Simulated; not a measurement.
# SrCuB5: a trial structure relaxed, part 3 of 4

Where does this trial cell of SrCuB5 go when cell and atoms are let free?

DFT PBE, scalar-relativistic, plane waves, PAW. The steps go on from the part before.

### 4 Final relaxation

The end of the coarse run is made exact in the group found at a tolerance of 0.06 Å and reduced to its primitive cell.

Contents of input.yaml:

```yaml
crystal:
  lattice:
    - [4.5396273868, 0.0, 0.0]
    - [-2.2698136934, 3.9314326407, 0.0]
    - [0.0, 0.0, 5.7235119165]
  atoms:
    - { symbol: Sr, position: [0.6666666667, 0.3333333333, 0.6960492865] }
    - { symbol: Cu, position: [0.0, 0.0, 0.1609541332] }
    - { symbol: B, position: [0.4600201291, 0.9200402583, 0.2306917071] }
    - { symbol: B, position: [0.0799597417, 0.5399798709, 0.2306917071] }
    - { symbol: B, position: [0.4600201291, 0.5399798709, 0.2306917071] }
    - { symbol: B, position: [0.3333333333, 0.6666666667, 0.4802618335] }
    - { symbol: B, position: [0.6666666667, 0.3333333333, 0.1975733054] }
basis:
  ecutwfc: 420
kpoints:
  mp_grid: { grid: [12, 12, 8] }
hamiltonian:
  xc: pbe
scf:
  occupations: { method: gaussian, width: 0.1 }
output:
  forces: true
  stress: true
  eigenvalues: true
  write_density: true
  write_potential: true
  elf: true
  volumetric_format: npy
relax:
  adjacent_minimum: "off"
  f_tol: 0.01
  max_steps: 80
  cell: { stress_tol: 0.05 }
```

Command:

```
dft run input.yaml --threads 1 --pin off --max-ram 2560MiB --backend cpu --events-out ev --progress --plain --runs-dir out
```

The program printed:

```text
Warning: RAYON_NUM_THREADS=1 ignored (pool sized by the plan → 1); use --threads N
Engine: dft, x86_64-unknown-linux-gnu
Pseudopotentials: kind: paw
Pseudopotential: Sr, paw, valence charge 10, recommended cutoff 420 eV (normal), Sr.paw
Pseudopotential: Cu, paw, valence charge 19, recommended cutoff 420 eV (normal), Cu.paw
Pseudopotential: B, paw, valence charge 3, recommended cutoff 420 eV (normal), B.paw
Functional definition: PBE
  parameter kappa = 0.804
  parameter beta = 0.06672455060314922
  exchange = pbe_x(kappa = kappa, mu = beta*pi^2/3)
  correlation = pbe_c(beta = beta)
Crystal: 7 atoms, lattice volume = 102.149 Å³
Basis set: ecut = 420 eV, 1981 PW (Γ), exchange–correlation on 64×64×80 points (8 copies of the dense FFT grid, shifted against one another)
Bands: 29, of which v1, the nominal top of the filled ones, is band 22 counted from 1 (21 counted from 0)
Symmetry: 6 space group operations
Space group: P3m1 (ITA 156), of the structure as read, at distance tolerance 4.7e-5 Å
k-points: 131 of 1152 (time reversal used)
Non-local potential: Sr, projectors of the file, l = 0: 3, l = 1: 2, l = 2: 2
Non-local potential: Cu, projectors of the file, l = 0: 3, l = 1: 2, l = 2: 3, l = 3: 1
Non-local potential: B, projectors of the file, l = 0: 2, l = 1: 2, l = 2: 1
PAW form: soft (Blöchl's): semilocal exchange-correlation on the pseudo side does not see the compensation charge
PAW one-centre angular grid: Sr, 110 points (default); XC on 64 Gauss nodes
PAW one-centre angular grid: Cu, 590 points (default); XC on 64 Gauss nodes
PAW one-centre angular grid: B, 110 points (default); XC on 64 Gauss nodes
Initial density: superposition of atomic densities (neutral atoms: chi_scale 0, normalization atom), corrected by the library's trained network
Initial wavefunctions: pseudopotential atomic-orbital guess
Functional: x = pbe(κ = 0.804, μ = 0.2195149727645171), c = pbe(β = 0.06672455060314922)
SCF iter   1: F=—  HF=-10946.384421 eV  |F-HF|=—  |Δ(HF+E_count)|=         —  Δρ=1.24e-2  dr2=1.66e-1  ethr=1.77e-3  ⟨swp⟩=8.4  Hψ=21469  notcnv=0
preconditioner: auto → LDOS  [metal: Δε(μ)=0.043 eV  Ē_g=9.967 eV  σ=0.100 eV  W_gap=0.24  n_scr=22 (ndim 8)  ℏωp=21.4 eV  f_vac=0.025  D(μ)=1.23/eV (n_scr^D=2)  β→1.0]
SCF iter   2: F=—  HF=-10946.436902 eV  |F-HF|=—  |Δ(HF+E_count)|=   5.25e-2  Δρ=2.59e-2  dr2=5.40e-1  ethr=3.78e-4  ⟨swp⟩=2.6  Hψ=7739  notcnv=0  defer=265  recentre
SCF iter   3: F=—  HF=-10946.375902 eV  |F-HF|=—  |Δ(HF+E_count)|=   6.10e-2  Δρ=6.91e-3  dr2=3.83e-2  ethr=3.78e-4  ⟨swp⟩=2.0  Hψ=6851  notcnv=0  defer=265
SCF iter   4: F=—  HF=-10946.371240 eV  |F-HF|=—  |Δ(HF+E_count)|=   4.66e-3  Δρ=6.91e-4  dr2=4.09e-4  ethr=8.69e-5  ⟨swp⟩=2.0  Hψ=5199  notcnv=0  defer=73
SCF iter   5: F=—  HF=-10946.371379 eV  |F-HF|=—  |Δ(HF+E_count)|=   1.39e-4  Δρ=1.37e-4  dr2=1.24e-5  ethr=9.30e-7  ⟨swp⟩=2.0  Hψ=4888  notcnv=0  defer=73
SCF iter   6: F=—  HF=-10946.371368 eV  |F-HF|=—  |Δ(HF+E_count)|=   1.17e-5  Δρ=8.24e-5  dr2=4.73e-6  ethr=2.81e-8  ⟨swp⟩=2.0  Hψ=5116  notcnv=0  defer=73
SCF iter   7: F=—  HF=-10946.371368 eV  |F-HF|=—  |Δ(HF+E_count)|=   5.78e-7  Δρ=1.84e-5  dr2=4.69e-7  ethr=1.08e-8  ⟨swp⟩=2.0  Hψ=4527  notcnv=0  defer=73
SCF iter   8: F=-10946.371368 eV  HF=-10946.371368 eV  |F-HF|=1.93e-9  |Δ(HF+E_count)|=   1.71e-8  Δρ=4.48e-6  dr2=1.51e-8  ethr=2.27e-10  ⟨swp⟩=15.8  Hψ=30000  notcnv=0
SCF 1 converged in 8 iterations: F = -10946.371368 eV  dr2 = 1.51e-8
relax step   1: F+E_penalty+E_count = -10946.37136810 eV  Δ(F+E_penalty+E_count) = +0.000e0 eV  max|allowed force component| = 1.279e-1 eV/Å  Δτ_max = 0.0000 Å  P = -0.019 GPa  Ω = 102.149 Å³  (8 SCF iters, dr2 threshold 1.00e-7 eV, accepted)
Crystal: 7 atoms, lattice volume = 102.226 Å³
Initial density: handed on by an earlier stage of this run
Initial wavefunctions: those handed on with the density
iter 1 solved again at ethr=8.85e-6 eV; its pass at ethr=3.10e-3 eV (dr2=3.89e-3 eV) is discarded
SCF iter   1: F=—  HF=-10946.373382 eV  |F-HF|=—  |Δ(HF+E_count)|=         —  Δρ=1.57e-3  dr2=3.99e-3  ethr=8.85e-6  ⟨swp⟩=2.5  Hψ=17784  notcnv=0
preconditioner: auto → LDOS  [metal: Δε(μ)=0.015 eV  Ē_g=9.904 eV  σ=0.100 eV  W_gap=0.08  n_scr=22 (ndim 8)  ℏωp=21.4 eV  f_vac=0.024  D(μ)=1.25/eV (n_scr^D=2)  β→1.0]
SCF iter   2: F=—  HF=-10946.373687 eV  |F-HF|=—  |Δ(HF+E_count)|=   3.04e-4  Δρ=1.23e-3  dr2=5.70e-3  ethr=8.85e-6  ⟨swp⟩=2.0  Hψ=6039  notcnv=0
SCF iter   3: F=—  HF=-10946.372267 eV  |F-HF|=—  |Δ(HF+E_count)|=   1.42e-3  Δρ=1.94e-4  dr2=2.23e-5  ethr=8.85e-6  ⟨swp⟩=2.0  Hψ=5886  notcnv=0
SCF iter   4: F=—  HF=-10946.372266 eV  |F-HF|=—  |Δ(HF+E_count)|=   9.00e-7  Δρ=2.39e-4  dr2=3.72e-5  ethr=5.07e-8  ⟨swp⟩=2.0  Hψ=6704  notcnv=0
SCF iter   5: F=-10946.372260 eV  HF=-10946.372260 eV  |F-HF|=3.59e-7  |Δ(HF+E_count)|=   5.78e-6  Δρ=2.73e-5  dr2=6.37e-7  ethr=1.59e-9  ⟨swp⟩=12.5  Hψ=34352  notcnv=0
SCF 2 converged in 5 iterations: F = -10946.372260 eV  dr2 = 6.37e-7
relax step   2: F+E_penalty+E_count = -10946.37225976 eV  Δ(F+E_penalty+E_count) = -8.917e-4 eV  max|allowed force component| = 6.435e-2 eV/Å  Δτ_max = 0.0145 Å  P = +0.021 GPa  Ω = 102.226 Å³  energy of the carried Pulay correction = -6.941e-5 eV  (5 SCF iters, dr2 threshold 7.00e-7 eV, accepted)
Crystal: 7 atoms, lattice volume = 102.098 Å³
iter 1 solved again at ethr=5.65e-6 eV; its pass at ethr=3.10e-3 eV (dr2=2.49e-3 eV) is discarded
SCF iter   1: F=—  HF=-10946.374298 eV  |F-HF|=—  |Δ(HF+E_count)|=         —  Δρ=2.26e-3  dr2=2.53e-3  ethr=5.65e-6  ⟨swp⟩=2.9  Hψ=19759  notcnv=0
preconditioner: auto → LDOS  [metal: Δε(μ)=0.013 eV  Ē_g=9.896 eV  σ=0.100 eV  W_gap=0.07  n_scr=22 (ndim 8)  ℏωp=21.4 eV  f_vac=0.024  D(μ)=1.25/eV (n_scr^D=2)  β→1.0]
SCF iter   2: F=—  HF=-10946.373413 eV  |F-HF|=—  |Δ(HF+E_count)|=   8.86e-4  Δρ=7.29e-4  dr2=6.89e-4  ethr=5.65e-6  ⟨swp⟩=2.0  Hψ=6549  notcnv=0
SCF iter   3: F=—  HF=-10946.373180 eV  |F-HF|=—  |Δ(HF+E_count)|=   2.32e-4  Δρ=4.08e-4  dr2=1.06e-4  ethr=1.57e-6  ⟨swp⟩=2.0  Hψ=6153  notcnv=0
SCF iter   4: F=—  HF=-10946.373144 eV  |F-HF|=—  |Δ(HF+E_count)|=   3.68e-5  Δρ=2.76e-4  dr2=5.48e-5  ethr=2.40e-7  ⟨swp⟩=2.0  Hψ=6504  notcnv=0
SCF iter   5: F=—  HF=-10946.373137 eV  |F-HF|=—  |Δ(HF+E_count)|=   6.24e-6  Δρ=1.21e-4  dr2=1.00e-5  ethr=1.25e-7  ⟨swp⟩=1.0  Hψ=3799  notcnv=0
SCF iter   6: F=—  HF=-10946.373136 eV  |F-HF|=—  |Δ(HF+E_count)|=   1.44e-6  Δρ=3.28e-5  dr2=7.72e-7  ethr=2.28e-8  ⟨swp⟩=2.0  Hψ=4253  notcnv=0
SCF iter   7: F=-10946.373136 eV  HF=-10946.373136 eV  |F-HF|=1.01e-8  |Δ(HF+E_count)|=   6.81e-8  Δρ=3.77e-6  dr2=1.02e-8  ethr=5.88e-10  ⟨swp⟩=11.8  Hψ=30600  notcnv=0
SCF 3 converged in 7 iterations: F = -10946.373136 eV  dr2 = 1.02e-8
relax step   3: F+E_penalty+E_count = -10946.37313588 eV  Δ(F+E_penalty+E_count) = -8.761e-4 eV  max|allowed force component| = 3.894e-2 eV/Å  Δτ_max = 0.0197 Å  P = +0.022 GPa  Ω = 102.098 Å³  energy of the carried Pulay correction = +4.605e-5 eV  (7 SCF iters, dr2 threshold 2.59e-7 eV, accepted)
Crystal: 7 atoms, lattice volume = 102.121 Å³
iter 1 solved again at ethr=1.88e-7 eV; its pass at ethr=3.10e-3 eV (dr2=8.27e-5 eV) is discarded
SCF iter   1: F=—  HF=-10946.373214 eV  |F-HF|=—  |Δ(HF+E_count)|=         —  Δρ=2.74e-4  dr2=8.49e-5  ethr=1.88e-7  ⟨swp⟩=2.2  Hψ=18636  notcnv=0
preconditioner: auto → LDOS  [metal: Δε(μ)=0.013 eV  Ē_g=9.900 eV  σ=0.100 eV  W_gap=0.07  n_scr=22 (ndim 8)  ℏωp=21.4 eV  f_vac=0.023  D(μ)=1.26/eV (n_scr^D=2)  β→1.0]
SCF iter   2: F=—  HF=-10946.373194 eV  |F-HF|=—  |Δ(HF+E_count)|=   2.05e-5  Δρ=2.71e-4  dr2=6.02e-5  ethr=1.88e-7  ⟨swp⟩=2.0  Hψ=6114  notcnv=0
SCF iter   3: F=—  HF=-10946.373188 eV  |F-HF|=—  |Δ(HF+E_count)|=   6.26e-6  Δρ=1.58e-4  dr2=1.72e-5  ethr=1.37e-7  ⟨swp⟩=2.0  Hψ=4956  notcnv=0
SCF iter   4: F=—  HF=-10946.373185 eV  |F-HF|=—  |Δ(HF+E_count)|=   2.68e-6  Δρ=3.35e-5  dr2=9.18e-7  ethr=3.92e-8  ⟨swp⟩=2.0  Hψ=4264  notcnv=0
SCF iter   5: F=-10946.373185 eV  HF=-10946.373185 eV  |F-HF|=2.51e-9  |Δ(HF+E_count)|=   1.36e-7  Δρ=3.90e-6  dr2=9.60e-9  ethr=2.15e-10  ⟨swp⟩=8.7  Hψ=28319  notcnv=0
SCF 4 converged in 5 iterations: F = -10946.373185 eV  dr2 = 9.60e-9
relax step   4: F+E_penalty+E_count = -10946.37318470 eV  Δ(F+E_penalty+E_count) = -4.882e-5 eV  max|allowed force component| = 1.875e-2 eV/Å  Δτ_max = 0.0013 Å  P = -0.005 GPa  Ω = 102.121 Å³  energy of the carried Pulay correction = +2.511e-5 eV  (5 SCF iters, dr2 threshold 9.48e-8 eV, accepted)
Crystal: 7 atoms, lattice volume = 102.101 Å³
iter 1 solved again at ethr=1.04e-7 eV; its pass at ethr=3.10e-3 eV (dr2=4.57e-5 eV) is discarded
SCF iter   1: F=—  HF=-10946.373258 eV  |F-HF|=—  |Δ(HF+E_count)|=         —  Δρ=1.83e-4  dr2=4.92e-5  ethr=1.04e-7  ⟨swp⟩=2.0  Hψ=18920  notcnv=0
preconditioner: auto → LDOS  [metal: Δε(μ)=0.011 eV  Ē_g=9.899 eV  σ=0.100 eV  W_gap=0.06  n_scr=22 (ndim 8)  ℏωp=21.4 eV  f_vac=0.023  D(μ)=1.27/eV (n_scr^D=2)  β→1.0]
SCF iter   2: F=—  HF=-10946.373241 eV  |F-HF|=—  |Δ(HF+E_count)|=   1.69e-5  Δρ=1.12e-4  dr2=2.57e-5  ethr=1.04e-7  ⟨swp⟩=2.0  Hψ=5635  notcnv=0
SCF iter   3: F=—  HF=-10946.373233 eV  |F-HF|=—  |Δ(HF+E_count)|=   7.53e-6  Δρ=5.61e-5  dr2=2.86e-6  ethr=5.85e-8  ⟨swp⟩=2.0  Hψ=5473  notcnv=0
SCF iter   4: F=—  HF=-10946.373231 eV  |F-HF|=—  |Δ(HF+E_count)|=   1.94e-6  Δρ=2.25e-5  dr2=3.67e-7  ethr=6.49e-9  ⟨swp⟩=2.1  Hψ=5273  notcnv=0
SCF iter   5: F=-10946.373231 eV  HF=-10946.373231 eV  |F-HF|=3.85e-9  |Δ(HF+E_count)|=   4.98e-8  Δρ=3.55e-6  dr2=1.15e-8  ethr=5.00e-11  ⟨swp⟩=8.8  Hψ=29028  notcnv=0
SCF 5 converged in 5 iterations: F = -10946.373231 eV  dr2 = 1.15e-8
relax step   5: F+E_penalty+E_count = -10946.37323108 eV  Δ(F+E_penalty+E_count) = -4.638e-5 eV  max|allowed force component| = 2.787e-3 eV/Å  Δτ_max = 0.0006 Å  P = +0.001 GPa  Ω = 102.101 Å³  energy of the carried Pulay correction = +4.293e-5 eV  (5 SCF iters, dr2 threshold 2.20e-8 eV, accepted)
Initial wavefunctions: pseudopotential atomic-orbital guess (no wavefunctions were taken with the density)
iter 1 solved again at ethr=6.53e-6 eV; its pass at ethr=3.10e-3 eV (dr2=2.87e-3 eV) is discarded
SCF iter   1: F=—  HF=-10946.373204 eV  |F-HF|=—  |Δ(HF+E_count)|=         —  Δρ=7.90e-6  dr2=4.96e-8  ethr=6.53e-6  ⟨swp⟩=2.9  Hψ=29187  notcnv=0
eigensolver tolerance schedule: the retry pair's looser diagonalisation over-reported the residual by 58001.22 of it (diagonalisation noise at an unbounded share of the residual, at the tolerance the schedule requests for it); recorded, not acted on — ethr = c·dr2/N_el stays at c = 1.0e-1
preconditioner: auto → LDOS  [metal: Δε(μ)=0.011 eV  Ē_g=9.898 eV  σ=0.100 eV  W_gap=0.06  n_scr=22 (ndim 8)  ℏωp=21.4 eV  f_vac=0.023  D(μ)=1.27/eV (n_scr^D=2)  β→1.0]
SCF iter   2: F=—  HF=-10946.373197 eV  |F-HF|=—  |Δ(HF+E_count)|=   7.36e-6  Δρ=1.17e-5  dr2=1.12e-7  ethr=1.13e-10  ⟨swp⟩=4.5  Hψ=11788  notcnv=0
SCF iter   3: F=—  HF=-10946.373197 eV  |F-HF|=—  |Δ(HF+E_count)|=   2.40e-8  Δρ=5.99e-6  dr2=2.95e-8  ethr=1.13e-10  ⟨swp⟩=2.0  Hψ=6566  notcnv=0
SCF iter   4: F=—  HF=-10946.373197 eV  |F-HF|=—  |Δ(HF+E_count)|=   4.38e-9  Δρ=2.44e-6  dr2=4.95e-9  ethr=6.71e-11  ⟨swp⟩=2.0  Hψ=4589  notcnv=0
SCF iter   5: F=—  HF=-10946.373197 eV  |F-HF|=—  |Δ(HF+E_count)|=  8.19e-10  Δρ=6.01e-7  dr2=3.62e-10  ethr=1.13e-11  ⟨swp⟩=2.0  Hψ=6147  notcnv=0
SCF iter   6: F=-10946.373197 eV  HF=-10946.373197 eV  |F-HF|=2.73e-11  |Δ(HF+E_count)|=  7.64e-11  Δρ=1.88e-7  dr2=4.64e-11  ethr=1.00e-12  ⟨swp⟩=7.2  Hψ=24549  notcnv=0
SCF 6 converged in 6 iterations: F = -10946.373197 eV  dr2 = 4.64e-11
relax step   6: F+E_penalty+E_count = -10946.37319699 eV  Δ(F+E_penalty+E_count) = +3.409e-5 eV  max|allowed force component| = 2.795e-3 eV/Å  Δτ_max = 0.0000 Å  P = +0.000 GPa  Ω = 102.101 Å³  stress off target by 1.64e-2 GPa  SCF on the basis re-selected at this cell (its energy is not comparable with the rows above)  (6 SCF iters)
basis re-selected at this cell: Δ(F+E_penalty+E_count) = +3.409e-5 eV, ΔP = -0.000 GPa vs the last step (what re-selecting the basis moved, of the pressure what is left beyond the Pulay correction that the steps carried, after the strain that the cell walked since its last selection, with what the two solves' SCF thresholds leave and, on support functions, any second-order correction that the steps lacked; it is no measure of the basis error at this ecutwfc). This SCF's stress stands 1.64e-2 GPa from its target on what of the cell is left free (relax.cell.stress_tol is 5.00e-2 GPa) and its largest allowed force component is 2.80e-3 eV/Å (relax.f_tol is 1.00e-2 eV/Å): within both
SCF converged after 6 iterations
Free energy (F): -10946.373197 eV
Harris-Foulkes:  -10946.373197 eV  (|F-HF|=2.73e-11)
Internal energy: -10946.366869 eV  (E = F + TS)
E sigma→0 (E₀):  -10946.370033 eV
Entropy (-TS):   -0.006328 eV (-0.904 meV/atom)
Fermi energy:    7.171875 eV
--- Per-component energies (eV) ---
  E_band       = -621.160147
  E_kinetic    = 782.933136
  E_local      = -7348.159180  (includes V_loc(G=0)·N_el)
  E_nonlocal   = 657.625569
  E_hartree    = 3131.836563
  E_xc         = -419.660767
  E_vxc        = -462.946580  (∫ρ·V_xc dr)
  E_paw        = -4755.195685  (= ΣΔE_a)
  E_vpaw       = -514.286590  (= ΣTr[D̂ρ^β])
  E_aug_tail   = 0.000300  (compensation charges beyond the density's cutoff)
  E_ewald      = -2995.746806
  E_smearing   = -0.006328  (= −TS)
  E_closure    = -0.000000  (closes the sum)
  Σ components = -10946.373197   (vs F -10946.373197, Δ=0.00e0)
--- Forces (eV/Å), atoms counted from 1 ---
  atom   1  Sr     0.00000000     0.00000000    -0.00198520
  atom   2  Cu     0.00000000     0.00000000    -0.00184569
  atom   3  B      0.00000000     0.00067513     0.00279456
  atom   4  B     -0.00058468    -0.00033757     0.00279456
  atom   5  B      0.00058468    -0.00033757     0.00279456
  atom   6  B      0.00000000     0.00000000    -0.00198884
  atom   7  B     -0.00000000    -0.00000000    -0.00256768
  max |Σ_I F_I| component: 3.71e-6 eV/Å
--- Stress (GPa, compression-positive) ---
        0.008758       0.000000      -0.000000
        0.000000       0.008758      -0.000000
       -0.000000      -0.000000      -0.016444
  P = ⅓ Tr σ = 0.0004 GPa (0.004 kbar)
--- Band table (eV; the first three rows and the last of 131) ---
  k-point 0: bands = ["-105.3926", "-62.8374", "-62.8374", "-62.6616", "-27.8090", "-9.9042", "-9.8098", "-9.8098", "-5.9671", "-1.4135", "1.5317", "1.5317", "1.7498", "3.0381", "3.0381", "4.3823", "4.7596", "4.7596", "4.9876", "5.1364", "5.1364", "7.7717", "7.7717", "8.6990", "9.8235", "10.7523", "10.7523", "11.3238", "12.5376"]
  k-point 1: bands = ["-105.3926", "-62.8374", "-62.8374", "-62.6616", "-27.8090", "-9.9108", "-9.8096", "-9.8096", "-5.9490", "-1.3993", "1.5259", "1.5259", "1.6580", "3.0379", "3.0379", "4.4445", "4.7618", "4.7618", "5.0695", "5.1371", "5.1371", "7.7557", "7.7557", "8.6006", "9.6237", "10.7902", "10.7902", "11.2358", "12.6603"]
  k-point 2: bands = ["-105.3926", "-62.8374", "-62.8374", "-62.6616", "-27.8090", "-9.9265", "-9.8091", "-9.8091", "-5.9051", "-1.3635", "1.4574", "1.5119", "1.5119", "3.0380", "3.0380", "4.5374", "4.7675", "4.7675", "5.1386", "5.1386", "5.3088", "7.7117", "7.7117", "8.3571", "9.3206", "10.9198", "10.9450", "10.9450", "12.8571"]
  k-point 130: bands = ["-105.3926", "-62.8374", "-62.8374", "-62.6616", "-27.8039", "-9.9046", "-9.8891", "-9.8731", "-5.3388", "-2.1533", "-0.6109", "1.8420", "2.7969", "2.8779", "3.9507", "4.3660", "4.4637", "4.6570", "5.2036", "5.8428", "6.2125", "6.5783", "7.3322", "9.2877", "9.5603", "10.9191", "11.2783", "12.6296", "13.1502"]
--- Relaxed structure (5 steps of the walk, 5 accepted, 1 SCFs on fresh bases) ---
  F+E_penalty+E_count = -10946.37319699 eV   max|allowed force component| = 2.795e-3 eV/Å   (the final SCF, on the basis selected at the relaxed cell)
  cell:  # Å, volume = 102.1011 Å³
    - [4.541397709120472, 1.4705398758093844e-32, -1.4398828357639422e-19]
    - [-2.270698854560236, 3.932965784786781, 7.199414178820445e-20]
    - [-1.815388327422127e-19, 9.43231991795894e-33, 5.716374444425504]
  atoms:
    - { symbol: Sr, position: [0.6666666666666666, 0.3333333333333334, 0.6968336208965663] }
    - { symbol: Cu, position: [-2.929978843366219e-17, -3.3986911583267e-17, 0.15616356751475452] }
    - { symbol: B, position: [0.460102695385116, 0.9202053907702322, 0.2310444827240255] }
    - { symbol: B, position: [0.07979460922976805, 0.5398973046148842, 0.2310444827240255] }
    - { symbol: B, position: [0.46010269538511595, 0.5398973046148842, 0.2310444827240255] }
    - { symbol: B, position: [0.3333333333333334, 0.6666666666666669, 0.48014362155535173] }
    - { symbol: B, position: [0.6666666666666666, 0.3333333333333334, 0.2006394217612507] }
```

It took 4.2 min on 1 thread of Intel Xeon at 2.70GHz, shared host; peak memory 0.62 GiB.

Step by step:

```
step  E - E(step 1) (eV/cell)  largest force component (eV/Å)  pressure (GPa)  volume (Å³)
   1                   0.0000                          0.1280           -0.02       102.15
   2                  -0.0009                          0.0644            0.02       102.23
   3                  -0.0018                          0.0389            0.02       102.10
   4                  -0.0018                          0.0188            0.00       102.12
   5                  -0.0019                          0.0028            0.00       102.10
   6                  -0.0018                          0.0028            0.00       102.10
```

Step 1 is the start. Step 6 repeats the geometry before it on a plane-wave basis chosen anew for that cell, so its energy need not be comparable with the rows above.

|  | before | after | change |
| --- | --- | --- | --- |
| a (Å) | 4.540 | 4.541 | 0.0 % |
| b (Å) | 4.540 | 4.541 | 0.0 % |
| c (Å) | 5.724 | 5.716 | -0.1 % |
| volume (Å³/atom) | 14.59 | 14.59 | 0.0 % |
| shortest distance (Å) | 1.636 | 1.634 | -0.1 % |
| space group (0.01 Å) | P3m1 | P3m1 | same |

The run keeps the 6 symmetry operations of the start, so it could not have lowered the symmetry.

Density in a lattice plane of the grid's cell (edges 4.54 and 5.72 Å, at 0.333 of the third edge), which holds Sr and B.

Ten even steps from ' ' (0.03 e/Å³) to '@' (2.62 e/Å³):
```
                                        
                                        
                      ..------::..      
                  ..::++##%%%%**==..    
                  ..==%%@@@@@@@@##--..  
                  ::++@@@@++**@@%%==..  
                  ::++%%@@%%@@@@##--..  
                  ..::++%%@@%%##==::    
                    ..::--====--..      
                        ......          
                                        
                                        
                    ..............      
........................::....::........
..................::::::::..::::::::::..
..................::::--::....::--::::..
....................::::::....::::::....
                  ....................  
                                        
                                        
```
Columns run along the first of these edges and rows up along the second, over one cell in 20 and 20 even steps from the bottom left corner. Atoms in the plane (fractional): Sr at (0.67, 0.70), B at (0.67, 0.20).

ELF in the same plane.

Ten even steps from ' ' (0.01) to '@' (0.85):
```
........................................
      ....            ..------::..      
                  ::==##%%@@@@%%**--..  
      ....      ..++%%@@@@@@@@@@@@%%==..
    ..::::..    --##@@@@##==++%%@@@@**::
  ..--====::    --%%@@%%==  ..**@@@@**::
  ..==****--..  ::##@@@@**--==##@@@@++..
..--++****==::  ..==%%@@@@@@@@@@@@##--  
..==++****++--..  ..==##@@@@@@%%**--    
::==++++++==--::..  ..::--====--..    ..
--====++======--::....................::
======++++==============--------========
++++++++++++++++++**##****++++********++
++++++++++++++++**%%%%##++--==**%%%%##**
++++++******++**##@@@@##--  ..==%%@@%%##
****************%%@@@@##::    --%%@@@@##
**++++++++++****%%@@@@##::    ==%%@@%%##
++==========++++##%%%%##==::--++##%%##**
==------------==++******++====++******++
::::::::::::::--------------------------
```
Columns run along the first of these edges and rows up along the second, over one cell in 20 and 20 even steps from the bottom left corner. Atoms in the plane (fractional): Sr at (0.67, 0.70), B at (0.67, 0.20).

Both are smooth fields of the valence electrons: close to the nuclei they are not physical.

Maxima of ELF outside the ion cores: 0.95 beside B, off the lines to its neighbours, 1.0 Å from B; 0.94 on the B–B line, 0.8 Å from B; 0.79 between the atoms, 0.9 Å from B.

(Continued in part 4 of 4.)
